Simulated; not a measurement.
# La6C: from a guess to a relaxed structure

Where does this trial cell of La6C go when cell and atoms are let free?

Method: DFT PBE, scalar-relativistic, plane waves, PAW.

## (1) The starting structure

Symmetry: Pm-3m, No. 221, cubic system. The conventional cell has a = 5.701 Å, b = 5.701 Å, c = 5.701 Å, α = 90.00°, β = 90.00°, γ = 90.00°. Around La (site symmetry 4mm) lie 5 La at 2.36 Å. C (site symmetry m-3m) has 24 La at 4.20 Å in its first shell of neighbours.

Structure file:

```
La C
1.0
     5.70138    0.00000    0.00000
     0.00000    5.70138    0.00000
     0.00000    0.00000    5.70138
La C
6 1
Direct
  0.20700 0.50000 0.50000
  0.50000 0.20700 0.50000
  0.79300 0.50000 0.50000
  0.50000 0.79300 0.50000
  0.50000 0.50000 0.20700
  0.50000 0.50000 0.79300
  0.00000 0.00000 0.00000
```

A structure generator made this guess: species swapped into a database cell of BaB6 (Pm-3m, No. 221), with C on the Ba sites and La on the B sites. The dimensions are guesses.

## (2) A first look at the guess

Contents of input.yaml:

```yaml
crystal:
  lattice:
    - [5.70137974, 0.0, 0.0]
    - [0.0, 5.70137974, 0.0]
    - [0.0, 0.0, 5.70137974]
  atoms:
    - { symbol: La, position: [0.207, 0.5, 0.5] }
    - { symbol: La, position: [0.5, 0.207, 0.5] }
    - { symbol: La, position: [0.793, 0.5, 0.5] }
    - { symbol: La, position: [0.5, 0.793, 0.5] }
    - { symbol: La, position: [0.5, 0.5, 0.207] }
    - { symbol: La, position: [0.5, 0.5, 0.793] }
    - { symbol: C, position: [0.0, 0.0, 0.0] }
basis:
  ecutwfc: 420
kpoints:
  mp_grid: { grid: [4, 4, 4] }
hamiltonian:
  xc: pbe
scf:
  occupations: { method: gaussian, width: 0.1 }
  lower_state_search: "off"
output:
  forces: true
  stress: true
  eigenvalues: true
```

Run with:

```sh
dft run input.yaml --threads 1 --pin off --max-ram 2560MiB --backend cpu --events-out ev --progress --plain --runs-dir out
```

Standard output, cut to the lines that bear on the results:

```text
[...]
SCF converged after 10 iterations
Free energy (F): -37705.069179 eV
[...]
E sigma→0 (E₀):  -37705.030955 eV
Entropy (-TS):   -0.076447 eV (-10.921 meV/atom)
Fermi energy:    12.598730 eV
[...]
--- Forces (eV/Å), atoms counted from 1 ---
  atom   1  La   -13.69907827    -0.00000000     0.00000000
  atom   2  La     0.00000000   -13.69907827     0.00000000
  atom   3  La    13.69907827     0.00000000     0.00000000
  atom   4  La    -0.00000000    13.69907827     0.00000000
  atom   5  La     0.00000000     0.00000000   -13.69907827
  atom   6  La     0.00000000     0.00000000    13.69907827
  atom   7  C     -0.00000000    -0.00000000    -0.00000000
[...]
--- Stress (GPa, compression-positive) ---
       85.414150      -0.000000       0.000000
       -0.000000      85.414150       0.000000
        0.000000       0.000000      85.414150
  P = ⅓ Tr σ = 85.4141 GPa (854.141 kbar)
--- Band table (eV; the first three rows and the last of 10) ---
[...]
```

It took 21 s on 1 thread of Intel Xeon at 2.50GHz (Skylake/Cascade Lake), shared host; peak memory 0.47 GiB.

From the probe: pressure 85.4 GPa, largest force 13.70 eV/Å, gap on this mesh none (metal). A cheap, loose relaxation comes first.

[end of part 1 of 4]
